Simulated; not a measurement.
# Sn4C: from a guess to a relaxed structure, part 4 of 4

Aim: relax a trial structure of Sn4C and see where it ends.

DFT PBE, scalar-relativistic, plane waves, PAW. Earlier steps stand in the parts before.

### 6 Variant: ecutwfc 250 eV, mp_grid.shift [0.5, 0.5, 0.5], occupations.method tetrahedron, width left out

Input file input.yaml:

```yaml
crystal:
  lattice:
    - [8.2589781592, 0.0, 0.0]
    - [0.0, 8.2589781592, 0.0]
    - [0.0, 0.0, 3.4571677356]
  atoms:
    - { symbol: Sn, position: [0.7358391585, 0.0, 0.0] }
    - { symbol: Sn, position: [0.2641608415, 0.0, 0.0] }
    - { symbol: Sn, position: [0.0, 0.7358391585, 0.0] }
    - { symbol: Sn, position: [0.0, 0.2641608415, 0.0] }
    - { symbol: C, position: [0.0, 0.0, 0.0] }
basis:
  ecutwfc: "250 eV"
kpoints:
  mp_grid: { grid: [6, 6, 12], shift: [0.5, 0.5, 0.5] }
hamiltonian:
  xc: pbe
scf:
  occupations: { method: tetrahedron }
output:
  forces: true
  eigenvalues: true
  stress: true
```

Started as:

```console
$ dft run input.yaml --threads 1 --pin off --max-ram 2560MiB --backend cpu --events-out ev --progress --plain --runs-dir out
```

What it wrote (excerpt; [...] marks lines left out):

```text
Warning: output.forces, output.stress, relax.cell or npt_langevin: where a Kohn–Sham band that disperses or a degenerate level is filled in part under the method tetrahedron, the forces or the stress that this run publishes need not agree with its energy (scf.occupations.method in the [...]
Warning: basis.ecutwfc = 250 eV is below the records' recommended 420 eV, and the density's cutoff is lower with it unless basis.ecutrho_ratio is high enough to keep the records' density cutoff: compare with a run at a higher cutoff
Warning: RAYON_NUM_THREADS=1 ignored (pool sized by the plan → 1); use --threads N
[...]
Pseudopotentials: kind: paw
[...]
Free energy (F): -24340.718311 eV
[...]
E sigma→0 (E₀):  -24340.718311 eV
Entropy (-TS):   -0.000216 eV (-0.043 meV/atom)
Fermi energy:    3.454294 eV
[...]
--- Forces (eV/Å), atoms counted from 1 ---
  atom   1  Sn    -0.05744765     0.00000000     0.00000000
  atom   2  Sn     0.05744765     0.00000000     0.00000000
  atom   3  Sn     0.00000000    -0.05744765     0.00000000
  atom   4  Sn     0.00000000     0.05744765     0.00000000
  atom   5  C      0.00000000     0.00000000     0.00000000
[...]
--- Stress (GPa, compression-positive) ---
        0.272169       0.000000       0.000000
        0.000000       0.272169       0.000000
        0.000000       0.000000      -0.176355
  P = ⅓ Tr σ = 0.1227 GPa (1.227 kbar)
--- Band table (eV; the first three rows and the last of 36) ---
[...]
```

It took 9.9 s on 1 thread of AMD EPYC 7R43 (Zen 3), shared host; peak memory 0.44 GiB.

```csv
run,ending,energy change,pressure (GPa),gap (eV),force (eV/Å),cycles,time
step 5,converged,0,0.0,0.00,0.01,-,3.1 min
variant,converged,+511.4 meV/atom (σ→0),0.1,0.00,0.06,8,9.9 s
```

Changing the cutoff, k-point mesh and smearing moves the energy by +511.4 meV/atom (σ→0 values), and the largest force goes from 0.01 to 0.06 eV/Å. More than one kind of setting changed, and this run alone doesn't tell their shares apart. The log warns that the cutoff is under what these potentials recommend, so the shift holds truncation error. The variant is not converged in its settings.

### 7 Relaxation repeated from the relaxed cell

Input file input.yaml:

```yaml
crystal:
  lattice:
    - [8.2589781592, 0.0, 0.0]
    - [0.0, 8.2589781592, 0.0]
    - [0.0, 0.0, 3.4571677356]
  atoms:
    - { symbol: Sn, position: [0.7358391585, 0.0, 0.0] }
    - { symbol: Sn, position: [0.2641608415, 0.0, 0.0] }
    - { symbol: Sn, position: [0.0, 0.7358391585, 0.0] }
    - { symbol: Sn, position: [0.0, 0.2641608415, 0.0] }
    - { symbol: C, position: [0.0, 0.0, 0.0] }
basis:
  ecutwfc: 420
kpoints:
  mp_grid: { grid: [6, 6, 12] }
hamiltonian:
  xc: pbe
scf:
  occupations: { method: gaussian, width: 0.1 }
output:
  forces: true
  stress: true
  eigenvalues: true
relax:
  adjacent_minimum: "off"
  f_tol: 0.01
  max_steps: 80
  cell: { stress_tol: 0.05 }
```

Started as:

```console
$ dft run input.yaml --threads 1 --pin off --max-ram 2560MiB --backend cpu --events-out ev --progress --plain --runs-dir out
```

What it wrote (excerpt; [...] marks lines left out):

```text
Warning: RAYON_NUM_THREADS=1 ignored (pool sized by the plan → 1); use --threads N
[...]
Pseudopotentials: kind: paw
Pseudopotential: Sn, paw, valence charge 14, recommended cutoff 420 eV (normal), Sn.paw
Pseudopotential: C, paw, valence charge 4, recommended cutoff 420 eV (normal), C.paw
Functional definition: PBE
[...]
Crystal: 5 atoms, lattice volume = 235.816 Å³
[...]
  F+E_penalty+E_count = -24343.28005731 eV   max|allowed force component| = 5.765e-3 eV/Å   (the final SCF, on the basis selected at the relaxed cell)
  cell:  # Å, volume = 235.8159 Å³
    - [8.2589781592, 0.0, 0.0]
    - [0.0, 8.2589781592, 0.0]
    - [0.0, 0.0, 3.4571677356]
  atoms:
    - { symbol: Sn, position: [0.7358391585, 0.0, 0.0] }
    - { symbol: Sn, position: [0.2641608415, 0.0, 0.0] }
    - { symbol: Sn, position: [0.0, 0.7358391585, 0.0] }
    - { symbol: Sn, position: [0.0, 0.2641608415, 0.0] }
    - { symbol: C, position: [0.0, 0.0, 0.0] }
```

Run time: 72 s. Hardware: 1 thread of AMD EPYC 7R43 (Zen 3), shared host; peak memory 0.77 GiB.

Relaxation path:

```csv
step,E - E(step 1) (eV/cell),largest force component (eV/Å),pressure (GPa),volume (Å³)
1,0.0000,0.0058,0.03,235.82
2,0.0000,0.0058,0.03,235.82
```

Step 1 is the start. Step 2 repeats the geometry before it on a plane-wave basis chosen anew for that cell, so its energy need not be comparable with the rows above.

|  | before | after | change |
| --- | --- | --- | --- |
| a (Å) | 8.259 | 8.259 | 0.0 % |
| b (Å) | 8.259 | 8.259 | 0.0 % |
| c (Å) | 3.457 | 3.457 | 0.0 % |
| volume (Å³/atom) | 47.16 | 47.16 | 0.0 % |
| shortest distance (Å) | 2.182 | 2.182 | 0.0 % |
| space group (0.01 Å) | P4/mmm | P4/mmm | same |

The run keeps the 16 symmetry operations of the start, so it could not have lowered the symmetry.

### 8 What came out

This closing draws on all 4 parts. Changes of volume or cell count from the first structure of part 1.

| quantity | value |
| --- | --- |
| symmetry at the end (tolerance 0.05 Å) | space group P4/mmm (No. 123) |
| conventional cell | a = 8.259 Å, b = 8.259 Å, c = 3.457 Å, α = 90.00°, β = 90.00°, γ = 90.00° |
| volume | 47.16 Å³/atom |
| energy over the elements, grey Sn | +0.90 eV/atom |
| gap on the mesh | none (metal) |

In words: The symmetry goes from space group P4mm (No. 99) to space group P4/mmm (No. 123), and the volume per atom grows by 64.8 % from the first guess. The formation energy is positive, so the separate elements lie lower. No finished test with a distortion of lower symmetry is shown, so the end may be a saddle point. Where forces pass 15 eV/Å atoms stand far too close, the PAW spheres overlap strongly and those numbers are rough.
